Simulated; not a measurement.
# HfO3F: one candidate of a structure search, part 3 of 4

Aim: relax a trial structure of HfO3F and see where it ends.

DFT PBE, scalar-relativistic, plane waves, PAW.

**4. Relaxation on the finer mesh**

The end of the coarse run is made exact in the group found at a tolerance of 0.06 Å and reduced to its primitive cell.

The input, input.yaml:

```yaml
crystal:
  lattice:
    - [3.4729289795, 0.0, 0.0]
    - [0.0, 3.4729289795, 0.0]
    - [0.0, 0.0, 6.353970607]
  atoms:
    - { symbol: Hf, position: [0.0, 0.0, 0.1415031113] }
    - { symbol: O, position: [0.5, 0.5, 0.9614765804] }
    - { symbol: O, position: [0.5, 0.0, 0.2954873546] }
    - { symbol: O, position: [0.0, 0.5, 0.2954873546] }
    - { symbol: F, position: [0.5, 0.5, 0.7304456291] }
basis:
  ecutwfc: 420
kpoints:
  mp_grid: { grid: [12, 12, 6] }
hamiltonian:
  xc: pbe
scf:
  occupations: { method: gaussian, width: 0.1 }
output:
  forces: true
  stress: true
  eigenvalues: true
  write_density: true
  write_potential: true
  elf: true
  volumetric_format: npy
relax:
  adjacent_minimum: "off"
  f_tol: 0.01
  max_steps: 80
  cell: { stress_tol: 0.05 }
```

The run is started by

```bash
$ dft run input.yaml --threads 1 --pin off --max-ram 2560MiB --backend cpu --events-out ev --progress --plain --runs-dir out
```

Standard output:

```text
Warning: RAYON_NUM_THREADS=1 ignored (pool sized by the plan → 1); use --threads N
Engine: dft, x86_64-unknown-linux-gnu
Pseudopotentials: kind: paw
Pseudopotential: Hf, paw, valence charge 26, recommended cutoff 420 eV (normal), Hf.paw
Pseudopotential: O, paw, valence charge 6, recommended cutoff 420 eV (normal), O.paw
Pseudopotential: F, paw, valence charge 7, recommended cutoff 420 eV (normal), F.paw
Functional definition: PBE
  parameter kappa = 0.804
  parameter beta = 0.06672455060314922
  exchange = pbe_x(kappa = kappa, mu = beta*pi^2/3)
  correlation = pbe_c(beta = beta)
Crystal: 5 atoms, lattice volume = 76.637 Å³
Basis set: ecut = 420 eV, 1481 PW (Γ), exchange–correlation on 48×48×90 points (8 copies of the dense FFT grid, shifted against one another)
Bands: 31, of which v1, the nominal top of the filled ones, is band 26 counted from 1 (25 counted from 0)
Symmetry: 8 space group operations
Space group: P4mm (ITA 99), of the structure as read, at distance tolerance 4.2e-5 Å
k-points: 112 of 864 (time reversal used)
Non-local potential: Hf, projectors of the file, l = 0: 3, l = 1: 2, l = 2: 2, l = 3: 3
Non-local potential: O, projectors of the file, l = 0: 2, l = 1: 2, l = 2: 1
Non-local potential: F, projectors of the file, l = 0: 2, l = 1: 2, l = 2: 1
PAW form: soft (Blöchl's): semilocal exchange-correlation on the pseudo side does not see the compensation charge
PAW one-centre angular grid: Hf, 590 points (default); XC on 64 Gauss nodes
PAW one-centre angular grid: O, 110 points (default); XC on 64 Gauss nodes
PAW one-centre angular grid: F, 110 points (default); XC on 64 Gauss nodes
Initial density: superposition of atomic densities (neutral atoms: chi_scale 0, normalization atom), corrected by the library's trained network
Initial wavefunctions: pseudopotential atomic-orbital guess
Functional: x = pbe(κ = 0.804, μ = 0.2195149727645171), c = pbe(β = 0.06672455060314922)
SCF iter   1: F=—  HF=-18229.133432 eV  |F-HF|=—  |Δ(HF+E_count)|=         —  Δρ=1.21e-2  dr2=1.43e-1  ethr=1.77e-3  ⟨swp⟩=4.8  Hψ=12522  notcnv=0
preconditioner: auto → LDOS  [metal: Δε(μ)=0.009 eV  Ē_g=15.837 eV  σ=0.100 eV  W_gap=0.05  n_scr=16 (ndim 8)  ℏωp=29.7 eV  f_vac=0.290  D(μ)=2.53/eV (n_scr^D=16)  β→1.0]
SCF iter   2: F=—  HF=-18229.115214 eV  |F-HF|=—  |Δ(HF+E_count)|=   1.82e-2  Δρ=8.66e-3  dr2=5.19e-2  ethr=2.80e-4  ⟨swp⟩=2.1  Hψ=6047  notcnv=0  defer=120
SCF iter   3: F=—  HF=-18229.104353 eV  |F-HF|=—  |Δ(HF+E_count)|=   1.09e-2  Δρ=2.44e-3  dr2=9.28e-3  ethr=1.02e-4  ⟨swp⟩=2.0  Hψ=6592  notcnv=0  defer=120
SCF iter   4: F=—  HF=-18229.102732 eV  |F-HF|=—  |Δ(HF+E_count)|=   1.62e-3  Δρ=1.14e-3  dr2=1.68e-3  ethr=1.82e-5  ⟨swp⟩=2.1  Hψ=6250  notcnv=0  defer=120
SCF iter   5: F=—  HF=-18229.102559 eV  |F-HF|=—  |Δ(HF+E_count)|=   1.73e-4  Δρ=4.47e-4  dr2=2.08e-4  ethr=3.30e-6  ⟨swp⟩=2.0  Hψ=3516  notcnv=0  defer=120
SCF iter   6: F=—  HF=-18229.102553 eV  |F-HF|=—  |Δ(HF+E_count)|=   6.31e-6  Δρ=1.04e-4  dr2=5.89e-6  ethr=4.08e-7  ⟨swp⟩=2.8  Hψ=6023  notcnv=0  defer=120
SCF iter   7: F=—  HF=-18229.102356 eV  |F-HF|=—  |Δ(HF+E_count)|=   1.97e-4  Δρ=4.79e-5  dr2=1.17e-6  ethr=1.15e-8  ⟨swp⟩=2.0  Hψ=6181  notcnv=0  defer=120
SCF iter   8: F=-18229.102356 eV  HF=-18229.102356 eV  |F-HF|=4.25e-9  |Δ(HF+E_count)|=   3.11e-7  Δρ=1.46e-5  dr2=9.69e-8  ethr=1.96e-10  ⟨swp⟩=12.0  Hψ=26009  notcnv=0
SCF 1 converged in 8 iterations: F = -18229.102356 eV  dr2 = 9.69e-8
relax step   1: F+E_penalty+E_count = -18229.10235575 eV  Δ(F+E_penalty+E_count) = +0.000e0 eV  max|allowed force component| = 1.275e-2 eV/Å  Δτ_max = 0.0000 Å  P = +0.059 GPa  Ω = 76.637 Å³  (8 SCF iters, dr2 threshold 1.00e-7 eV, accepted)
Crystal: 5 atoms, lattice volume = 77.320 Å³
Basis set: ecut = 420 eV, 1505 PW (Γ), exchange–correlation on 48×48×90 points (8 copies of the dense FFT grid, shifted against one another)
Initial density: handed on by an earlier stage of this run
Initial wavefunctions: those handed on with the density
iter 1 solved again at ethr=3.21e-5 eV; its pass at ethr=3.10e-3 eV (dr2=1.64e-2 eV) is discarded
SCF iter   1: F=—  HF=-18229.102451 eV  |F-HF|=—  |Δ(HF+E_count)|=         —  Δρ=8.84e-3  dr2=1.62e-2  ethr=3.21e-5  ⟨swp⟩=2.0  Hψ=17037  notcnv=0
preconditioner: auto → LDOS  [metal: Δε(μ)=0.010 eV  Ē_g=15.780 eV  σ=0.100 eV  W_gap=0.06  n_scr=16 (ndim 8)  ℏωp=29.6 eV  f_vac=0.298  D(μ)=2.29/eV (n_scr^D=16)  β→1.0]
SCF iter   2: F=—  HF=-18229.103398 eV  |F-HF|=—  |Δ(HF+E_count)|=   9.46e-4  Δρ=4.77e-3  dr2=9.89e-3  ethr=3.18e-5  ⟨swp⟩=2.0  Hψ=6098  notcnv=0
SCF iter   3: F=—  HF=-18229.101595 eV  |F-HF|=—  |Δ(HF+E_count)|=   1.80e-3  Δρ=1.17e-3  dr2=7.01e-4  ethr=1.94e-5  ⟨swp⟩=2.0  Hψ=6045  notcnv=0
SCF iter   4: F=—  HF=-18229.101461 eV  |F-HF|=—  |Δ(HF+E_count)|=   1.34e-4  Δρ=1.50e-4  dr2=1.40e-5  ethr=1.37e-6  ⟨swp⟩=2.0  Hψ=4554  notcnv=0
SCF iter   5: F=—  HF=-18229.101265 eV  |F-HF|=—  |Δ(HF+E_count)|=   1.96e-4  Δρ=4.85e-5  dr2=2.42e-6  ethr=2.75e-8  ⟨swp⟩=2.0  Hψ=5633  notcnv=0
SCF iter   6: F=—  HF=-18229.101265 eV  |F-HF|=—  |Δ(HF+E_count)|=   4.91e-7  Δρ=2.85e-5  dr2=8.07e-7  ethr=9.80e-10  ⟨swp⟩=10.7  Hψ=30566  notcnv=0
SCF iter   7: F=-18229.101265 eV  HF=-18229.101265 eV  |F-HF|=8.33e-8  |Δ(HF+E_count)|=   2.55e-8  Δρ=1.28e-5  dr2=1.24e-7  ethr=9.80e-10  ⟨swp⟩=9.9  Hψ=24857  notcnv=0
SCF 2 converged in 7 iterations: F = -18229.101265 eV  dr2 = 1.24e-7
relax step   2: F+E_penalty+E_count = -18229.10126479 eV  Δ(F+E_penalty+E_count) = +1.091e-3 eV  max|allowed force component| = 3.196e-2 eV/Å  Δτ_max = 0.0203 Å  P = +0.028 GPa  Ω = 77.320 Å³  energy of the carried Pulay correction = -2.917e-3 eV  (7 SCF iters, dr2 threshold 5.00e-7 eV, accepted)
Crystal: 5 atoms, lattice volume = 78.206 Å³
Basis set: ecut = 420 eV, 1537 PW (Γ), exchange–correlation on 48×48×90 points (8 copies of the dense FFT grid, shifted against one another)
iter 1 solved again at ethr=1.40e-4 eV; its pass at ethr=3.10e-3 eV (dr2=7.13e-2 eV) is discarded
SCF iter   1: F=—  HF=-18229.101898 eV  |F-HF|=—  |Δ(HF+E_count)|=         —  Δρ=1.85e-2  dr2=7.13e-2  ethr=1.40e-4  ⟨swp⟩=1.0  Hψ=16677  notcnv=0
preconditioner: auto → LDOS  [metal: Δε(μ)=0.004 eV  Ē_g=15.793 eV  σ=0.100 eV  W_gap=0.02  n_scr=16 (ndim 8)  ℏωp=29.4 eV  f_vac=0.308  D(μ)=2.28/eV (n_scr^D=16)  β→1.0]
SCF iter   2: F=—  HF=-18229.108971 eV  |F-HF|=—  |Δ(HF+E_count)|=   7.07e-3  Δρ=1.09e-2  dr2=5.48e-2  ethr=1.40e-4  ⟨swp⟩=2.0  Hψ=6731  notcnv=0
SCF iter   3: F=—  HF=-18229.097740 eV  |F-HF|=—  |Δ(HF+E_count)|=   1.12e-2  Δρ=2.40e-3  dr2=2.95e-3  ethr=1.07e-4  ⟨swp⟩=2.0  Hψ=6391  notcnv=0  defer=56
SCF iter   4: F=—  HF=-18229.097182 eV  |F-HF|=—  |Δ(HF+E_count)|=   5.58e-4  Δρ=3.52e-4  dr2=4.65e-5  ethr=5.79e-6  ⟨swp⟩=2.2  Hψ=5197  notcnv=0  defer=56
SCF iter   5: F=—  HF=-18229.097044 eV  |F-HF|=—  |Δ(HF+E_count)|=   1.38e-4  Δρ=7.66e-5  dr2=2.58e-6  ethr=9.11e-8  ⟨swp⟩=2.0  Hψ=5847  notcnv=0  defer=56
SCF iter   6: F=—  HF=-18229.097043 eV  |F-HF|=—  |Δ(HF+E_count)|=   9.52e-7  Δρ=2.74e-5  dr2=4.76e-7  ethr=5.07e-9  ⟨swp⟩=2.0  Hψ=6086  notcnv=0  defer=56
SCF iter   7: F=—  HF=-18229.097043 eV  |F-HF|=—  |Δ(HF+E_count)|=   9.03e-8  Δρ=1.23e-5  dr2=7.94e-8  ethr=9.33e-10  ⟨swp⟩=2.0  Hψ=5293  notcnv=0  defer=56
SCF iter   8: F=-18229.097043 eV  HF=-18229.097043 eV  |F-HF|=1.55e-8  |Δ(HF+E_count)|=   3.95e-8  Δρ=5.05e-6  dr2=2.39e-8  ethr=1.25e-10  ⟨swp⟩=11.3  Hψ=23249  notcnv=0
SCF 3 converged in 8 iterations: F = -18229.097043 eV  dr2 = 2.39e-8
relax step   3: F+E_penalty+E_count = -18229.09704324 eV  Δ(F+E_penalty+E_count) = +4.222e-3 eV  max|allowed force component| = 8.704e-2 eV/Å  Δτ_max = 0.0390 Å  P = +0.162 GPa  Ω = 78.206 Å³  energy of the carried Pulay correction = -6.665e-3 eV  (8 SCF iters, dr2 threshold 6.38e-8 eV, rejected (line search))
[... from here on, the SCF cycles and remarks between the steps are left out ...]
relax step   4: F+E_penalty+E_count = -18229.09989763 eV  Δ(F+E_penalty+E_count) = +1.367e-3 eV  max|allowed force component| = 4.035e-2 eV/Å  Δτ_max = 0.0147 Å  P = -0.068 GPa  Ω = 77.738 Å³  energy of the carried Pulay correction = -4.690e-3 eV  (10 SCF iters, accepted)
relax step   5: F+E_penalty+E_count = -18229.09955427 eV  Δ(F+E_penalty+E_count) = +3.434e-4 eV  max|allowed force component| = 1.365e-3 eV/Å  Δτ_max = 0.0041 Å  P = +0.015 GPa  Ω = 77.833 Å³  energy of the carried Pulay correction = -5.094e-3 eV  (6 SCF iters, dr2 threshold 1.02e-7 eV, accepted)
relax step   6: F+E_penalty+E_count = -18229.10467881 eV  Δ(F+E_penalty+E_count) = -5.125e-3 eV  max|allowed force component| = 2.867e-3 eV/Å  Δτ_max = 0.0000 Å  P = +0.128 GPa  Ω = 77.833 Å³  stress off target by 1.45e-1 GPa  SCF on the basis re-selected at this cell (its energy is not comparable with the rows above)  (8 SCF iters)
relax step   7: F+E_penalty+E_count = -18229.10353605 eV  Δ(F+E_penalty+E_count) = +1.143e-3 eV  max|allowed force component| = 3.092e-3 eV/Å  Δτ_max = 0.0093 Å  P = +0.064 GPa  Ω = 78.200 Å³  energy of the carried Pulay correction = -1.353e-3 eV  (7 SCF iters, dr2 threshold 5.24e-8 eV, accepted)
relax step   8: F+E_penalty+E_count = -18229.10273929 eV  Δ(F+E_penalty+E_count) = +7.968e-4 eV  max|allowed force component| = 1.438e-3 eV/Å  Δτ_max = 0.0045 Å  P = +0.007 GPa  Ω = 78.419 Å³  energy of the carried Pulay correction = -2.189e-3 eV  (7 SCF iters, dr2 threshold 1.34e-8 eV, accepted)
relax step   9: F+E_penalty+E_count = -18229.10505229 eV  Δ(F+E_penalty+E_count) = -2.313e-3 eV  max|allowed force component| = 2.255e-3 eV/Å  Δτ_max = 0.0000 Å  P = +0.059 GPa  Ω = 78.419 Å³  stress off target by 8.19e-2 GPa  SCF on the basis re-selected at this cell (its energy is not comparable with the rows above)  (6 SCF iters)
relax step  10: F+E_penalty+E_count = -18229.10394608 eV  Δ(F+E_penalty+E_count) = +1.106e-3 eV  max|allowed force component| = 1.601e-3 eV/Å  Δτ_max = 0.0074 Å  P = +0.015 GPa  Ω = 78.739 Å³  energy of the carried Pulay correction = -1.198e-3 eV  (8 SCF iters, dr2 threshold 1.68e-8 eV, accepted)
relax step  11: F+E_penalty+E_count = -18229.10512903 eV  Δ(F+E_penalty+E_count) = -1.183e-3 eV  max|allowed force component| = 1.495e-3 eV/Å  Δτ_max = 0.0000 Å  P = +0.029 GPa  Ω = 78.739 Å³  stress off target by 5.02e-2 GPa  SCF on the basis re-selected at this cell (its energy is not comparable with the rows above)  (6 SCF iters)
relax step  12: F+E_penalty+E_count = -18229.10432723 eV  Δ(F+E_penalty+E_count) = +8.018e-4 eV  max|allowed force component| = 1.552e-2 eV/Å  Δτ_max = 0.0046 Å  P = -0.060 GPa  Ω = 78.965 Å³  energy of the carried Pulay correction = -8.120e-4 eV  (8 SCF iters, dr2 threshold 6.29e-9 eV, accepted)
relax step  13: F+E_penalty+E_count = -18229.10368074 eV  Δ(F+E_penalty+E_count) = +6.465e-4 eV  max|allowed force component| = 1.853e-2 eV/Å  Δτ_max = 0.0066 Å  P = -0.019 GPa  Ω = 79.134 Å³  energy of the carried Pulay correction = -1.463e-3 eV  (6 SCF iters, dr2 threshold 3.67e-8 eV, accepted)
relax step  14: F+E_penalty+E_count = -18229.10395004 eV  Δ(F+E_penalty+E_count) = -2.693e-4 eV  max|allowed force component| = 1.230e-3 eV/Å  Δτ_max = 0.0028 Å  P = +0.000 GPa  Ω = 79.070 Å³  energy of the carried Pulay correction = -1.220e-3 eV  (7 SCF iters, dr2 threshold 2.15e-8 eV, accepted)
iter 1 solved again at ethr=2.43e-7 eV; its pass at ethr=3.10e-3 eV (dr2=1.24e-4 eV) is discarded
SCF iter   1: F=—  HF=-18229.105097 eV  |F-HF|=—  |Δ(HF+E_count)|=         —  Δρ=8.61e-5  dr2=2.64e-7  ethr=2.43e-7  ⟨swp⟩=3.7  Hψ=21929  notcnv=0
preconditioner: auto → LDOS  [metal: Δε(μ)=0.004 eV  Ē_g=15.784 eV  σ=0.100 eV  W_gap=0.02  n_scr=16 (ndim 8)  ℏωp=29.2 eV  f_vac=0.311  D(μ)=2.31/eV (n_scr^D=16)  β→1.0]
SCF iter   2: F=—  HF=-18229.105173 eV  |F-HF|=—  |Δ(HF+E_count)|=   7.60e-5  Δρ=1.30e-5  dr2=9.61e-8  ethr=5.17e-10  ⟨swp⟩=3.0  Hψ=7327  notcnv=0
SCF iter   3: F=—  HF=-18229.105172 eV  |F-HF|=—  |Δ(HF+E_count)|=   1.83e-7  Δρ=6.80e-6  dr2=3.75e-8  ethr=1.88e-10  ⟨swp⟩=2.0  Hψ=6336  notcnv=0
SCF iter   4: F=—  HF=-18229.105173 eV  |F-HF|=—  |Δ(HF+E_count)|=   1.52e-7  Δρ=2.20e-6  dr2=3.14e-9  ethr=7.35e-11  ⟨swp⟩=2.0  Hψ=6010  notcnv=0
SCF iter   5: F=—  HF=-18229.105173 eV  |F-HF|=—  |Δ(HF+E_count)|=   9.00e-9  Δρ=5.05e-7  dr2=2.41e-10  ethr=6.16e-12  ⟨swp⟩=2.0  Hψ=4540  notcnv=0
SCF iter   6: F=-18229.105173 eV  HF=-18229.105173 eV  |F-HF|=7.28e-11  |Δ(HF+E_count)|=  4.11e-10  Δρ=1.66e-7  dr2=3.92e-11  ethr=1.00e-12  ⟨swp⟩=6.5  Hψ=18069  notcnv=0
SCF 15 converged in 6 iterations: F = -18229.105173 eV  dr2 = 3.92e-11
relax step  15: F+E_penalty+E_count = -18229.10517264 eV  Δ(F+E_penalty+E_count) = -1.223e-3 eV  max|allowed force component| = 1.829e-3 eV/Å  Δτ_max = 0.0000 Å  P = +0.007 GPa  Ω = 79.070 Å³  stress off target by 2.45e-2 GPa  SCF on the basis re-selected at this cell (its energy is not comparable with the rows above)  (6 SCF iters)
basis re-selected at this cell: Δ(F+E_penalty+E_count) = -1.223e-3 eV, ΔP = +0.006 GPa vs the last step (what re-selecting the basis moved, of the pressure what is left beyond the Pulay correction that the steps carried, after the strain that the cell walked since its last selection, with what the two solves' SCF thresholds leave and, on support functions, any second-order correction that the steps lacked; it is no measure of the basis error at this ecutwfc). This SCF's stress stands 2.45e-2 GPa from its target on what of the cell is left free (relax.cell.stress_tol is 5.00e-2 GPa) and its largest allowed force component is 1.83e-3 eV/Å (relax.f_tol is 1.00e-2 eV/Å): within both
SCF converged after 6 iterations
Free energy (F): -18229.105173 eV
Harris-Foulkes:  -18229.105173 eV  (|F-HF|=7.28e-11)
Internal energy: -18229.093637 eV  (E = F + TS)
E sigma→0 (E₀):  -18229.099405 eV
Entropy (-TS):   -0.011536 eV (-2.307 meV/atom)
Fermi energy:    4.705492 eV
--- Per-component energies (eV) ---
  E_band       = -422.559240
  E_kinetic    = 1141.330012
  E_local      = -10980.683316  (includes V_loc(G=0)·N_el)
  E_nonlocal   = -1024.730269
  E_hartree    = 4915.446360
  E_xc         = -596.565117
  E_vxc        = -644.622239  (∫ρ·V_xc dr)
  E_paw        = -7598.688268  (= ΣΔE_a)
  E_vpaw       = 1255.244849  (= ΣTr[D̂ρ^β])
  E_aug_tail   = 0.009037  (compensation charges beyond the density's cutoff)
  E_ewald      = -4085.212077
  E_smearing   = -0.011536  (= −TS)
  E_closure    = -0.000000  (closes the sum)
  Σ components = -18229.105173   (vs F -18229.105173, Δ=0.00e0)
--- Forces (eV/Å), atoms counted from 1 ---
  atom   1  Hf     0.00000000     0.00000000     0.00029242
  atom   2  O     -0.00000000     0.00000000     0.00110152
  atom   3  O      0.00000000    -0.00000000     0.00023067
  atom   4  O     -0.00000000     0.00000000     0.00023067
  atom   5  F      0.00000000    -0.00000000    -0.00182270
  max |Σ_I F_I| component: 3.26e-5 eV/Å
--- Stress (GPa, compression-positive) ---
       -0.002373       0.000000       0.000000
        0.000000      -0.002373      -0.000000
        0.000000      -0.000000       0.024530
  P = ⅓ Tr σ = 0.0066 GPa (0.066 kbar)
--- Band table (eV; the first three rows and the last of 112) ---
  k-point 0: bands = ["-56.2150", "-25.1924", "-24.8415", "-24.8415", "-19.4165", "-12.9241", "-11.6710", "-11.6333", "-6.1106", "-6.1106", "-6.0959", "-6.0702", "-6.0422", "-6.0422", "-5.9643", "-1.8954", "0.2943", "0.2943", "0.8844", "0.8844", "1.3759", "2.5827", "3.4932", "3.4932", "4.7296", "4.7296", "7.6368", "8.1548", "9.6607", "11.4574", "12.2878"]
  k-point 1: bands = ["-56.2150", "-25.1924", "-24.8415", "-24.8415", "-19.4163", "-12.9312", "-11.6614", "-11.6333", "-6.1106", "-6.1106", "-6.0956", "-6.0702", "-6.0422", "-6.0422", "-5.9643", "-1.9262", "0.2911", "0.2911", "0.8898", "0.8898", "1.4318", "2.5826", "3.4872", "3.4872", "4.7337", "4.7337", "7.5767", "8.1454", "9.6608", "11.5567", "12.2971"]
  k-point 2: bands = ["-56.2150", "-25.1924", "-24.8415", "-24.8415", "-19.4159", "-12.9452", "-11.6425", "-11.6333", "-6.1106", "-6.1106", "-6.0951", "-6.0702", "-6.0422", "-6.0422", "-5.9642", "-1.9852", "0.2845", "0.2845", "0.9002", "0.9002", "1.5440", "2.5813", "3.4755", "3.4755", "4.7426", "4.7426", "7.4474", "8.1401", "9.6609", "11.7908", "12.3153"]
  k-point 111: bands = ["-56.1988", "-25.2061", "-25.2061", "-25.0701", "-19.3544", "-11.7936", "-11.4394", "-11.4394", "-6.1425", "-6.1333", "-6.1214", "-6.1214", "-6.0922", "-6.0016", "-6.0016", "-2.0252", "-0.3204", "-0.3204", "0.3844", "0.7028", "2.7692", "2.8631", "2.8631", "3.8071", "3.8071", "5.6763", "7.8166", "9.0080", "10.2370", "10.2370", "11.1417"]
--- Relaxed structure (11 steps of the walk, 10 accepted, 4 SCFs on fresh bases) ---
  F+E_penalty+E_count = -18229.10517264 eV   max|allowed force component| = 1.829e-3 eV/Å   (the final SCF, on the basis selected at the relaxed cell)
  cell:  # Å, volume = 79.0701 Å³
    - [3.46993107803043, 7.873371132110702e-35, -3.8579518547342445e-33]
    - [7.873371132110702e-35, 3.46993107803043, 0.0]
    - [-7.05839734497874e-33, 0.0, 6.567049941068973]
  atoms:
    - { symbol: Hf, position: [-6.4328373792741245e-34, 1.0295115178936058e-84, 0.13989243875509266] }
    - { symbol: O, position: [0.5, 0.5, 0.9649621969315341] }
    - { symbol: O, position: [0.5, -1.3363823550460978e-51, 0.2891458232741221] }
    - { symbol: O, position: [4.990994518402327e-35, 0.5, 0.2891458232741221] }
    - { symbol: F, position: [0.5, 0.5, 0.7412537477651286] }
```

It took 6.5 min on 1 thread of Intel Xeon Platinum 8259CL at 2.50GHz (Skylake/Cascade Lake), shared host; peak memory 0.56 GiB.

Relaxation path:

| step | E - E(step 1) (eV/cell) | largest force component (eV/Å) | pressure (GPa) | volume (Å³) |
| --- | --- | --- | --- | --- |
| 1 | 0.0000 | 0.0128 | 0.06 | 76.64 |
| 2 | 0.0011 | 0.0320 | 0.03 | 77.32 |
| 3 | 0.0053 | 0.0870 | 0.16 | 78.21 |
| 4 | 0.0025 | 0.0404 | -0.07 | 77.74 |
| 5 | 0.0028 | 0.0014 | 0.01 | 77.83 |
| 6 | -0.0023 | 0.0029 | 0.13 | 77.83 |
| 7 | -0.0012 | 0.0031 | 0.06 | 78.20 |
| 8 | -0.0004 | 0.0014 | 0.01 | 78.42 |
| 9 | -0.0027 | 0.0023 | 0.06 | 78.42 |
| 10 | -0.0016 | 0.0016 | 0.02 | 78.74 |
| 11 | -0.0028 | 0.0015 | 0.03 | 78.74 |
| 12 | -0.0020 | 0.0155 | -0.06 | 78.97 |
| 13 | -0.0013 | 0.0185 | -0.02 | 79.13 |
| 14 | -0.0016 | 0.0012 | 0.00 | 79.07 |
| 15 | -0.0028 | 0.0018 | 0.01 | 79.07 |

Step 1 is the start. Steps 6, 9, 11, 15 each repeat the geometry before them on a plane-wave basis chosen anew, so the energy can jump there without any move. Step 3 was tried and not accepted. The walk judges its steps with a correction for the finite basis (Pulay term) that this column leaves out, so accepted steps can climb here and lower ones be refused.

|  | before | after | change |
| --- | --- | --- | --- |
| a (Å) | 3.473 | 3.470 | -0.1 % |
| b (Å) | 3.473 | 3.470 | -0.1 % |
| c (Å) | 6.354 | 6.567 | +3.4 % |
| volume (Å³/atom) | 15.33 | 15.81 | +3.2 % |
| shortest distance (Å) | 1.468 | 1.469 | +0.1 % |
| space group (0.01 Å) | P4mm | P4mm | same |

Forces and stress were held to the start's 8 operations: a distortion of lower symmetry was not tested.

Density in a lattice plane of the grid's cell (edges 3.47 and 6.57 Å, at 0.500 of the third edge), which holds O and F.

Ten even steps from '0' (0.00 e/Å³) to '9' (12.44 e/Å³):
```
000014541000
000001210000
000001110000
000002420000
000017971000
000014641000
000001110000
000000000000
000000000000
000000000000
000000000000
000000000000
320000000002
641000000014
531000000013
110000000001
000000000000
000000000000
000001110000
000013431000
```
Columns run along the first of these edges and rows up along the second, over one cell in 12 and 20 even steps from the bottom left corner. Atoms in the plane (fractional): O at (0.50, 0.96), O at (0.00, 0.29), F at (0.50, 0.74).

ELF in the same plane.

Values, 12 rows by 6 columns:
```
0.02 0.31 0.75 0.39 0.75 0.31
0.00 0.05 0.35 0.63 0.35 0.05
0.00 0.37 0.86 0.44 0.86 0.37
0.00 0.31 0.78 0.71 0.78 0.31
0.00 0.01 0.16 0.22 0.16 0.01
0.31 0.09 0.00 0.00 0.00 0.09
0.84 0.66 0.06 0.00 0.06 0.66
0.70 0.80 0.17 0.01 0.17 0.80
0.52 0.76 0.18 0.01 0.18 0.76
0.76 0.52 0.05 0.02 0.05 0.52
0.18 0.09 0.38 0.45 0.38 0.09
0.04 0.40 0.89 0.50 0.89 0.40
```
Columns run along the first of these edges and rows up along the second, over one cell in 6 and 12 even steps from the bottom left corner. Atoms in the plane (fractional): O at (0.50, 0.96), O at (0.00, 0.29), F at (0.50, 0.74).

Both are smooth fields of the valence electrons: close to the nuclei they are not physical.

The highest ELF values outside the cores: 0.90 beside O, off the lines to its neighbours, 0.6 Å from O; 0.87 beside F, off the lines to its neighbours, 0.6 Å from F; 0.83 in the shell around O, 0.6 Å from O.

(Continued in part 4 of 4.)
